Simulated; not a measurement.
# SrTl: from a guess to a relaxed structure, part 2 of 2

The task: take a trial cell of SrTl to zero force and stress.

DFT PBE, scalar-relativistic, plane waves, PAW. The steps go on from the part before.

### Step 4. Full relaxation

The end of the coarse run is made exact in the group found at a tolerance of 0.06 Å and reduced to its primitive cell.

Input file input.yaml:

```yaml
crystal:
  lattice:
    - [5.8663690827, 0.0, 0.0]
    - [-2.9331845413, 5.0804246536, 0.0]
    - [0.0, 0.0, 5.7019897749]
  atoms:
    - { symbol: Sr, position: [0.3333333333, 0.6666666667, 0.75] }
    - { symbol: Sr, position: [0.6666666667, 0.3333333333, 0.25] }
    - { symbol: Tl, position: [0.0, 0.0, 0.25] }
    - { symbol: Tl, position: [0.0, 0.0, 0.75] }
basis:
  ecutwfc: 420
kpoints:
  mp_grid: { grid: [12, 12, 8] }
hamiltonian:
  xc: pbe
scf:
  occupations: { method: gaussian, width: 0.1 }
output:
  forces: true
  stress: true
  eigenvalues: true
  write_density: true
  write_potential: true
  elf: true
  volumetric_format: npy
relax:
  adjacent_minimum: "off"
  f_tol: 0.01
  max_steps: 80
  cell: { stress_tol: 0.05 }
```

Launch:

```
> dft run input.yaml --threads 1 --pin off --max-ram 2560MiB --backend cpu --events-out ev --progress --plain --runs-dir out
```

Standard output:

```text
Warning: RAYON_NUM_THREADS=1 ignored (pool sized by the plan → 1); use --threads N
Engine: dft, aarch64-unknown-linux-gnu
Pseudopotentials: kind: paw
Pseudopotential: Sr, paw, valence charge 10, recommended cutoff 420 eV (normal), Sr.paw
Pseudopotential: Tl, paw, valence charge 13, recommended cutoff 420 eV (normal), Tl.paw
Functional definition: PBE
  parameter kappa = 0.804
  parameter beta = 0.06672455060314922
  exchange = pbe_x(kappa = kappa, mu = beta*pi^2/3)
  correlation = pbe_c(beta = beta)
Crystal: 4 atoms, lattice volume = 169.940 Å³
Basis set: ecut = 420 eV, 3367 PW (Γ), exchange–correlation on 80×80×80 points (8 copies of the dense FFT grid, shifted against one another)
Bands: 28, of which v1, the nominal top of the filled ones, is band 23 counted from 1 (22 counted from 0)
Symmetry: 24 space group operations
Space group: P63/mmc (ITA 194), of the structure as read, at distance tolerance 5.5e-5 Å
k-points: 95 of 1152
Non-local potential: Sr, projectors of the file, l = 0: 3, l = 1: 2, l = 2: 2
Non-local potential: Tl, projectors of the file, l = 0: 2, l = 1: 2, l = 2: 2, l = 3: 1
PAW form: soft (Blöchl's): semilocal exchange-correlation on the pseudo side does not see the compensation charge
PAW one-centre angular grid: Sr, 110 points (default); XC on 64 Gauss nodes
PAW one-centre angular grid: Tl, 590 points (default); XC on 64 Gauss nodes
Initial density: superposition of atomic densities (neutral atoms: chi_scale 0, normalization atom), corrected by the library's trained network
Initial wavefunctions: pseudopotential atomic-orbital guess
Functional: x = pbe(κ = 0.804, μ = 0.2195149727645171), c = pbe(β = 0.06672455060314922)
SCF iter   1: F=—  HF=-29977.196238 eV  |F-HF|=—  |Δ(HF+E_count)|=         —  Δρ=1.55e-3  dr2=8.55e-3  ethr=1.77e-3  ⟨swp⟩=8.7  Hψ=14984  notcnv=0
preconditioner: auto → Kerker (q_TF=auto, 2.194 Å⁻¹)  [metal: Δε(μ)=0.016 eV  Ē_g=10.207 eV  σ=0.100 eV  W_gap=0.09  n_scr=26 (ndim 8)  ℏωp=15.6 eV  f_vac=0.000  D(μ)=3.54/eV (n_scr^D=20)]
SCF iter   2: F=—  HF=-29977.195448 eV  |F-HF|=—  |Δ(HF+E_count)|=   7.90e-4  Δρ=9.71e-4  dr2=3.51e-3  ethr=1.86e-5  ⟨swp⟩=2.1  Hψ=5411  notcnv=0  defer=1
SCF iter   3: F=—  HF=-29977.195118 eV  |F-HF|=—  |Δ(HF+E_count)|=   3.30e-4  Δρ=2.73e-4  dr2=2.44e-4  ethr=7.63e-6  ⟨swp⟩=2.0  Hψ=3120  notcnv=0  defer=1
SCF iter   4: F=—  HF=-29977.195102 eV  |F-HF|=—  |Δ(HF+E_count)|=   1.63e-5  Δρ=1.43e-4  dr2=3.87e-5  ethr=5.31e-7  ⟨swp⟩=2.0  Hψ=3071  notcnv=0  defer=1
SCF iter   5: F=—  HF=-29977.195095 eV  |F-HF|=—  |Δ(HF+E_count)|=   6.97e-6  Δρ=3.13e-5  dr2=1.58e-6  ethr=8.41e-8  ⟨swp⟩=2.0  Hψ=2914  notcnv=0  defer=1
SCF iter   6: F=—  HF=-29977.195095 eV  |F-HF|=—  |Δ(HF+E_count)|=   5.79e-7  Δρ=1.49e-5  dr2=3.49e-7  ethr=3.43e-9  ⟨swp⟩=2.6  Hψ=4234  notcnv=0  defer=1
SCF iter   7: F=-29977.195095 eV  HF=-29977.195095 eV  |F-HF|=1.36e-8  |Δ(HF+E_count)|=   1.06e-8  Δρ=5.36e-6  dr2=3.36e-8  ethr=2.17e-10  ⟨swp⟩=13.2  Hψ=22294  notcnv=0
SCF 1 converged in 7 iterations: F = -29977.195095 eV  dr2 = 3.36e-8
relax step   1: F+E_penalty+E_count = -29977.19509517 eV  Δ(F+E_penalty+E_count) = +0.000e0 eV  max|allowed force component| = 1.793e-16 eV/Å  Δτ_max = 0.0000 Å  P = +0.449 GPa  Ω = 169.940 Å³  (7 SCF iters, dr2 threshold 1.00e-7 eV, accepted)
Crystal: 4 atoms, lattice volume = 173.750 Å³
Basis set: ecut = 420 eV, 3379 PW (Γ), exchange–correlation on 80×80×80 points (8 copies of the dense FFT grid, shifted against one another)
Initial density: handed on by an earlier stage of this run
Initial wavefunctions: those handed on with the density
iter 1 solved again at ethr=3.60e-6 eV; its pass at ethr=3.10e-3 eV (dr2=1.66e-3 eV) is discarded
SCF iter   1: F=—  HF=-29977.219720 eV  |F-HF|=—  |Δ(HF+E_count)|=         —  Δρ=9.19e-4  dr2=1.72e-3  ethr=3.60e-6  ⟨swp⟩=3.0  Hψ=19444  notcnv=0
preconditioner: auto → Kerker (q_TF=auto, 2.186 Å⁻¹)  [metal: Δε(μ)=0.009 eV  Ē_g=10.139 eV  σ=0.100 eV  W_gap=0.05  n_scr=28 (ndim 8)  ℏωp=15.4 eV  f_vac=0.000  D(μ)=3.47/eV (n_scr^D=20)]
SCF iter   2: F=—  HF=-29977.219533 eV  |F-HF|=—  |Δ(HF+E_count)|=   1.88e-4  Δρ=5.69e-4  dr2=6.48e-4  ethr=3.60e-6  ⟨swp⟩=2.0  Hψ=4085  notcnv=0
SCF iter   3: F=—  HF=-29977.219507 eV  |F-HF|=—  |Δ(HF+E_count)|=   2.55e-5  Δρ=1.22e-4  dr2=6.05e-5  ethr=1.41e-6  ⟨swp⟩=2.4  Hψ=4335  notcnv=0
SCF iter   4: F=—  HF=-29977.219510 eV  |F-HF|=—  |Δ(HF+E_count)|=   2.71e-6  Δρ=4.20e-5  dr2=1.14e-5  ethr=1.32e-7  ⟨swp⟩=2.4  Hψ=3872  notcnv=0
SCF iter   5: F=-29977.219509 eV  HF=-29977.219509 eV  |F-HF|=5.68e-8  |Δ(HF+E_count)|=   1.25e-6  Δρ=8.93e-6  dr2=2.30e-7  ethr=8.70e-10  ⟨swp⟩=11.1  Hψ=23954  notcnv=0
SCF 2 converged in 5 iterations: F = -29977.219509 eV  dr2 = 2.30e-7
  Residual-converged pass: ⟨swp⟩=1.0  Hψ=3042  notcnv=0  max |occ|·‖R‖ = 7.1e-9 eV (tolerance 1.0e-8 eV)  dr2=2.30e-7  dr2_onsite=4.48e-9  max |Δocc| = 9.3e-11
relax step   2: F+E_penalty+E_count = -29977.21950872 eV  Δ(F+E_penalty+E_count) = -2.441e-2 eV  max|allowed force component| = 2.035e-16 eV/Å  Δτ_max = 0.0000 Å  P = -0.166 GPa  Ω = 173.750 Å³  energy of the carried Pulay correction = -4.101e-4 eV  (5 SCF iters, dr2 threshold 4.00e-7 eV, accepted)
Crystal: 4 atoms, lattice volume = 172.815 Å³
iter 1 solved again at ethr=2.65e-7 eV; its pass at ethr=3.10e-3 eV (dr2=1.22e-4 eV) is discarded
SCF iter   1: F=—  HF=-29977.220473 eV  |F-HF|=—  |Δ(HF+E_count)|=         —  Δρ=1.60e-4  dr2=8.23e-5  ethr=2.65e-7  ⟨swp⟩=3.0  Hψ=16592  notcnv=0
preconditioner: auto → Kerker (q_TF=auto, 2.188 Å⁻¹)  [metal: Δε(μ)=0.009 eV  Ē_g=10.120 eV  σ=0.100 eV  W_gap=0.05  n_scr=28 (ndim 8)  ℏωp=15.5 eV  f_vac=0.000  D(μ)=3.51/eV (n_scr^D=20)]
SCF iter   2: F=—  HF=-29977.220450 eV  |F-HF|=—  |Δ(HF+E_count)|=   2.32e-5  Δρ=9.40e-5  dr2=2.55e-5  ethr=1.79e-7  ⟨swp⟩=2.7  Hψ=4018  notcnv=0
SCF iter   3: F=—  HF=-29977.220446 eV  |F-HF|=—  |Δ(HF+E_count)|=   4.06e-6  Δρ=2.28e-5  dr2=1.38e-6  ethr=5.55e-8  ⟨swp⟩=2.9  Hψ=4553  notcnv=0
SCF iter   4: F=—  HF=-29977.220446 eV  |F-HF|=—  |Δ(HF+E_count)|=   2.88e-7  Δρ=7.12e-6  dr2=2.95e-7  ethr=5.08e-10  ⟨swp⟩=13.0  Hψ=23694  notcnv=0
SCF iter   5: F=-29977.220446 eV  HF=-29977.220446 eV  |F-HF|=2.53e-9  |Δ(HF+E_count)|=   1.19e-8  Δρ=1.56e-6  dr2=1.24e-8  ethr=5.08e-10  ⟨swp⟩=9.8  Hψ=18970  notcnv=0
SCF 3 converged in 5 iterations: F = -29977.220446 eV  dr2 = 1.24e-8
relax step   3: F+E_penalty+E_count = -29977.22044583 eV  Δ(F+E_penalty+E_count) = -9.371e-4 eV  max|allowed force component| = 7.864e-17 eV/Å  Δτ_max = 0.0000 Å  P = -0.050 GPa  Ω = 172.815 Å³  energy of the carried Pulay correction = -3.109e-4 eV  (5 SCF iters, dr2 threshold 2.34e-7 eV, accepted)
Crystal: 4 atoms, lattice volume = 172.405 Å³
iter 1 solved again at ethr=3.46e-8 eV; its pass at ethr=3.10e-3 eV (dr2=1.59e-5 eV) is discarded
SCF iter   1: F=—  HF=-29977.220573 eV  |F-HF|=—  |Δ(HF+E_count)|=         —  Δρ=6.96e-5  dr2=2.23e-5  ethr=3.46e-8  ⟨swp⟩=3.4  Hψ=16338  notcnv=0
preconditioner: auto → Kerker (q_TF=auto, 2.189 Å⁻¹)  [metal: Δε(μ)=0.008 eV  Ē_g=10.128 eV  σ=0.100 eV  W_gap=0.04  n_scr=28 (ndim 8)  ℏωp=15.5 eV  f_vac=0.000  D(μ)=3.51/eV (n_scr^D=20)]
SCF iter   2: F=—  HF=-29977.220561 eV  |F-HF|=—  |Δ(HF+E_count)|=   1.25e-5  Δρ=4.11e-5  dr2=7.53e-6  ethr=3.46e-8  ⟨swp⟩=2.3  Hψ=3422  notcnv=0
SCF iter   3: F=—  HF=-29977.220558 eV  |F-HF|=—  |Δ(HF+E_count)|=   2.42e-6  Δρ=9.94e-6  dr2=3.51e-7  ethr=1.64e-8  ⟨swp⟩=2.9  Hψ=4255  notcnv=0
SCF iter   4: F=—  HF=-29977.220558 eV  |F-HF|=—  |Δ(HF+E_count)|=   5.64e-7  Δρ=3.29e-6  dr2=5.30e-8  ethr=7.64e-10  ⟨swp⟩=2.3  Hψ=3813  notcnv=0
SCF iter   5: F=-29977.220558 eV  HF=-29977.220558 eV  |F-HF|=1.13e-9  |Δ(HF+E_count)|=  2.87e-10  Δρ=8.78e-7  dr2=4.34e-9  ethr=1.44e-11  ⟨swp⟩=7.1  Hψ=19325  notcnv=0
SCF 4 converged in 5 iterations: F = -29977.220558 eV  dr2 = 4.34e-9
relax step   4: F+E_penalty+E_count = -29977.22055752 eV  Δ(F+E_penalty+E_count) = -1.117e-4 eV  max|allowed force component| = 2.197e-17 eV/Å  Δτ_max = 0.0000 Å  P = -0.002 GPa  Ω = 172.405 Å³  energy of the carried Pulay correction = -2.671e-4 eV  (5 SCF iters, dr2 threshold 6.64e-9 eV, accepted)
Initial wavefunctions: pseudopotential atomic-orbital guess (no wavefunctions were taken with the density)
iter 1 solved again at ethr=2.31e-7 eV; its pass at ethr=3.10e-3 eV (dr2=1.06e-4 eV) is discarded
SCF iter   1: F=—  HF=-29977.220814 eV  |F-HF|=—  |Δ(HF+E_count)|=         —  Δρ=2.26e-5  dr2=1.45e-7  ethr=2.31e-7  ⟨swp⟩=3.9  Hψ=23411  notcnv=0
preconditioner: auto → Kerker (q_TF=auto, 2.189 Å⁻¹)  [metal: Δε(μ)=0.008 eV  Ē_g=10.133 eV  σ=0.100 eV  W_gap=0.05  n_scr=28 (ndim 8)  ℏωp=15.5 eV  f_vac=0.000  D(μ)=3.50/eV (n_scr^D=20)]
SCF iter   2: F=—  HF=-29977.220808 eV  |F-HF|=—  |Δ(HF+E_count)|=   6.27e-6  Δρ=1.18e-5  dr2=3.65e-8  ethr=3.16e-10  ⟨swp⟩=3.1  Hψ=6493  notcnv=0
SCF iter   3: F=—  HF=-29977.220809 eV  |F-HF|=—  |Δ(HF+E_count)|=   4.55e-7  Δρ=1.98e-6  dr2=2.31e-9  ethr=7.94e-11  ⟨swp⟩=2.0  Hψ=4095  notcnv=0
SCF iter   4: F=—  HF=-29977.220809 eV  |F-HF|=—  |Δ(HF+E_count)|=   9.50e-9  Δρ=3.03e-7  dr2=3.62e-10  ethr=5.02e-12  ⟨swp⟩=2.0  Hψ=4098  notcnv=0
SCF iter   5: F=—  HF=-29977.220809 eV  |F-HF|=—  |Δ(HF+E_count)|=  1.46e-11  Δρ=1.15e-7  dr2=7.18e-11  ethr=1.00e-12  ⟨swp⟩=1.5  Hψ=2712  notcnv=0
SCF iter   6: F=-29977.220809 eV  HF=-29977.220809 eV  |F-HF|=7.28e-12  |Δ(HF+E_count)|=  7.28e-12  Δρ=3.73e-8  dr2=2.41e-12  ethr=1.00e-12  ⟨swp⟩=8.7  Hψ=14576  notcnv=0
SCF 5 converged in 6 iterations: F = -29977.220809 eV  dr2 = 2.41e-12
relax step   5: F+E_penalty+E_count = -29977.22080852 eV  Δ(F+E_penalty+E_count) = -2.510e-4 eV  max|allowed force component| = 8.327e-17 eV/Å  Δτ_max = 0.0000 Å  P = -0.003 GPa  Ω = 172.405 Å³  stress off target by 6.40e-3 GPa  SCF on the basis re-selected at this cell (its energy is not comparable with the rows above)  (6 SCF iters)
basis re-selected at this cell: Δ(F+E_penalty+E_count) = -2.510e-4 eV, ΔP = -0.001 GPa vs the last step (what re-selecting the basis moved, of the pressure what is left beyond the Pulay correction that the steps carried, after the strain that the cell walked since its last selection, with what the two solves' SCF thresholds leave and, on support functions, any second-order correction that the steps lacked; it is no measure of the basis error at this ecutwfc). This SCF's stress stands 6.40e-3 GPa from its target on what of the cell is left free (relax.cell.stress_tol is 5.00e-2 GPa) and its largest allowed force component is 8.33e-17 eV/Å (relax.f_tol is 1.00e-2 eV/Å): within both
SCF converged after 6 iterations
Free energy (F): -29977.220809 eV
Harris-Foulkes:  -29977.220809 eV  (|F-HF|=7.28e-12)
Internal energy: -29977.203296 eV  (E = F + TS)
E sigma→0 (E₀):  -29977.212052 eV
Entropy (-TS):   -0.017512 eV (-4.378 meV/atom)
Fermi energy:    6.487245 eV
--- Per-component energies (eV) ---
  E_band       = -333.331738
  E_kinetic    = 1153.475264
  E_local      = -4029.866881  (includes V_loc(G=0)·N_el)
  E_nonlocal   = 1037.360349
  E_hartree    = 1369.757856
  E_xc         = -804.338567
  E_vxc        = -603.811052  (∫ρ·V_xc dr)
  E_paw        = -25719.552123  (= ΣΔE_a)
  E_vpaw       = -630.005199  (= ΣTr[D̂ρ^β])
  E_aug_tail   = 0.000065  (compensation charges beyond the density's cutoff)
  E_ewald      = -2984.039259
  E_smearing   = -0.017512  (= −TS)
  E_closure    = -0.000000  (closes the sum)
  Σ components = -29977.220809   (vs F -29977.220809, Δ=0.00e0)
--- Forces (eV/Å), atoms counted from 1 ---
  atom   1  Sr    -0.00000000     0.00000000     0.00000000
  atom   2  Sr     0.00000000    -0.00000000     0.00000000
  atom   3  Tl    -0.00000000     0.00000000     0.00000000
  atom   4  Tl     0.00000000     0.00000000     0.00000000
  max |Σ_I F_I| component: 3.70e-17 eV/Å
--- Stress (GPa, compression-positive) ---
       -0.006397       0.000000       0.000000
        0.000000      -0.006397       0.000000
        0.000000       0.000000       0.002609
  P = ⅓ Tr σ = -0.0034 GPa (-0.034 kbar)
--- Band table (eV; the first three rows and the last of 95) ---
  k-point 0: bands = ["-30.1420", "-30.1347", "-12.1928", "-12.1331", "-12.1331", "-12.1221", "-12.0917", "-12.0917", "-5.9325", "-5.3391", "-5.3391", "-5.0273", "-5.0273", "-4.9276", "-4.9276", "-4.6347", "-4.6347", "-4.4286", "-1.4703", "2.7439", "4.9429", "5.4226", "5.4226", "6.2675", "7.7727", "7.7727", "8.2305", "8.5118"]
  k-point 1: bands = ["-30.1417", "-30.1349", "-12.1906", "-12.1315", "-12.1315", "-12.1252", "-12.0932", "-12.0932", "-5.8726", "-5.3146", "-5.3146", "-5.0236", "-5.0236", "-4.9315", "-4.9315", "-4.6643", "-4.6643", "-4.4803", "-1.4062", "2.1534", "5.4875", "5.4875", "5.6498", "6.3568", "7.5991", "7.5991", "8.3265", "8.5401"]
  k-point 2: bands = ["-30.1409", "-30.1357", "-12.1839", "-12.1340", "-12.1269", "-12.1269", "-12.0977", "-12.0977", "-5.7020", "-5.2441", "-5.2441", "-5.0130", "-5.0130", "-4.9425", "-4.9425", "-4.7471", "-4.7471", "-4.6310", "-1.2092", "1.1944", "5.6755", "5.6755", "6.6213", "6.9070", "7.2107", "7.2107", "8.4965", "8.6303"]
  k-point 94: bands = ["-30.1382", "-30.1382", "-12.1798", "-12.1798", "-12.1181", "-12.1181", "-12.0927", "-12.0927", "-5.1445", "-5.1445", "-5.0082", "-5.0082", "-5.0025", "-5.0025", "-4.9958", "-4.9958", "-4.9950", "-4.9950", "-0.0673", "-0.0673", "5.3156", "5.3156", "5.8652", "5.8652", "8.4191", "8.4191", "8.6636", "8.6636"]
--- Relaxed structure (4 steps of the walk, 4 accepted, 1 SCFs on fresh bases) ---
  F+E_penalty+E_count = -29977.22080852 eV   max|allowed force component| = 8.327e-17 eV/Å   (the final SCF, on the basis selected at the relaxed cell)
  cell:  # Å, volume = 172.4053 Å³
    - [5.839267831328861, -2.8734220042747463e-11, 0.0]
    - [-2.9196339156395466, 5.056954281446427, 0.0]
    - [0.0, 0.0, 5.838526638329838]
  atoms:
    - { symbol: Sr, position: [0.33333333333333337, 0.6666666666666667, 0.75] }
    - { symbol: Sr, position: [0.6666666666666667, 0.33333333333333337, 0.25] }
    - { symbol: Tl, position: [-2.0461048630590784e-33, -1.4658083971509833e-33, 0.25] }
    - { symbol: Tl, position: [2.1706531678491045e-33, 1.364718162866218e-33, 0.75] }
```

Run time: 2.4 min. Hardware: 1 thread of Arm Neoverse V1, shared host; peak memory 0.63 GiB.

Step by step:

| step | E - E(step 1) (eV/cell) | largest force component (eV/Å) | pressure (GPa) | volume (Å³) |
| --- | --- | --- | --- | --- |
| 1 | 0.0000 | 0.0000 | 0.45 | 169.94 |
| 2 | -0.0244 | 0.0000 | -0.17 | 173.75 |
| 3 | -0.0254 | 0.0000 | -0.05 | 172.81 |
| 4 | -0.0255 | 0.0000 | 0.00 | 172.41 |
| 5 | -0.0257 | 0.0000 | 0.00 | 172.41 |

Step 1 is the start. Step 5 repeats the geometry before it on a plane-wave basis chosen anew for that cell, so its energy need not be comparable with the rows above.

|  | before | after | change |
| --- | --- | --- | --- |
| a (Å) | 5.866 | 5.839 | -0.5 % |
| b (Å) | 5.866 | 5.839 | -0.5 % |
| c (Å) | 5.702 | 5.839 | +2.4 % |
| volume (Å³/atom) | 42.49 | 43.10 | +1.5 % |
| shortest distance (Å) | 2.851 | 2.919 | +2.4 % |
| space group (0.01 Å) | P6_3/mmc | P6_3/mmc | same |

The run keeps the 24 symmetry operations of the start, so it could not have lowered the symmetry.

Density in a lattice plane of the grid's cell (edges 5.84 and 5.84 Å, at 0.250 of the third edge), which holds Sr and Tl.

Values in e/Å³, 12 rows by 12 columns:
```
4.13 1.32 0.25 0.08 0.04 0.03 0.03 0.04 0.08 0.25 1.19 3.94
0.75 0.25 0.08 0.04 0.03 0.02 0.03 0.04 0.08 0.25 0.75 1.21
0.16 0.08 0.04 0.03 0.02 0.02 0.03 0.04 0.08 0.16 0.27 0.27
0.06 0.04 0.03 0.02 0.02 0.02 0.03 0.04 0.06 0.10 0.12 0.10
0.04 0.03 0.02 0.02 0.02 0.02 0.03 0.04 0.09 0.17 0.17 0.09
0.04 0.03 0.03 0.03 0.03 0.03 0.04 0.14 0.62 1.08 0.62 0.14
0.04 0.04 0.04 0.04 0.04 0.04 0.14 1.17 2.55 2.60 1.09 0.15
0.06 0.08 0.08 0.08 0.06 0.09 0.62 2.55 1.26 2.55 0.62 0.09
0.16 0.25 0.25 0.16 0.10 0.17 1.08 2.60 2.55 1.16 0.17 0.10
0.75 1.19 0.75 0.27 0.12 0.17 0.62 1.09 0.62 0.17 0.12 0.27
4.13 3.94 1.21 0.27 0.10 0.09 0.14 0.15 0.09 0.10 0.27 1.34
8.80 4.13 0.75 0.16 0.06 0.04 0.04 0.04 0.06 0.16 0.75 4.13
```
Columns run along the first of these edges and rows up along the second, over one cell in 12 and 12 even steps from the bottom left corner. Atoms in the plane (fractional): Sr at (0.67, 0.33), Tl at (1.00, 1.00).

ELF in the same plane.

Values, 12 rows by 12 columns:
```
0.12 0.36 0.36 0.42 0.33 0.18 0.17 0.32 0.42 0.36 0.39 0.12
0.39 0.36 0.41 0.40 0.30 0.24 0.30 0.40 0.41 0.36 0.39 0.40
0.40 0.42 0.40 0.33 0.25 0.25 0.33 0.40 0.42 0.40 0.38 0.39
0.30 0.33 0.30 0.25 0.23 0.25 0.30 0.33 0.30 0.24 0.22 0.24
0.08 0.18 0.24 0.25 0.25 0.23 0.17 0.09 0.09 0.17 0.16 0.08
0.05 0.17 0.30 0.33 0.30 0.17 0.05 0.22 0.75 0.83 0.75 0.22
0.08 0.32 0.40 0.40 0.33 0.09 0.22 0.83 0.71 0.75 0.86 0.23
0.30 0.42 0.41 0.42 0.30 0.09 0.75 0.71 0.00 0.71 0.75 0.09
0.40 0.36 0.36 0.40 0.24 0.17 0.83 0.75 0.71 0.79 0.16 0.24
0.39 0.39 0.39 0.38 0.22 0.16 0.75 0.86 0.75 0.16 0.22 0.38
0.12 0.12 0.40 0.39 0.24 0.08 0.22 0.23 0.09 0.24 0.38 0.37
0.03 0.12 0.39 0.40 0.30 0.08 0.05 0.08 0.30 0.40 0.39 0.12
```
Columns run along the first of these edges and rows up along the second, over one cell in 12 and 12 even steps from the bottom left corner. Atoms in the plane (fractional): Sr at (0.67, 0.33), Tl at (1.00, 1.00).

Both are smooth fields of the valence electrons: close to the nuclei they are not physical.

### Step 5. Outcome

What follows sums up all 2 parts. Changes of volume or cell count from the first structure of part 1.

| quantity | value |
| --- | --- |
| symmetry at the end (tolerance 0.05 Å) | space group P6_3/mmc (No. 194) |
| conventional cell | a = 5.839 Å, b = 5.839 Å, c = 5.839 Å, α = 90.00°, β = 90.00°, γ = 120.00° |
| volume | 43.10 Å³/atom |
| energy over the elements | -0.12 eV/atom |
| gap on the mesh | none (metal) |

The space group P6_3/mmc (No. 194) is kept, and the volume per atom grows by 8.4 % from the first guess. A negative formation energy is needed for stability but isn't enough; other structures and compounds were not set against it here. No finished test with a distortion of lower symmetry is shown, so the end may be a saddle point. The runs treat Tl without spin-orbit coupling.
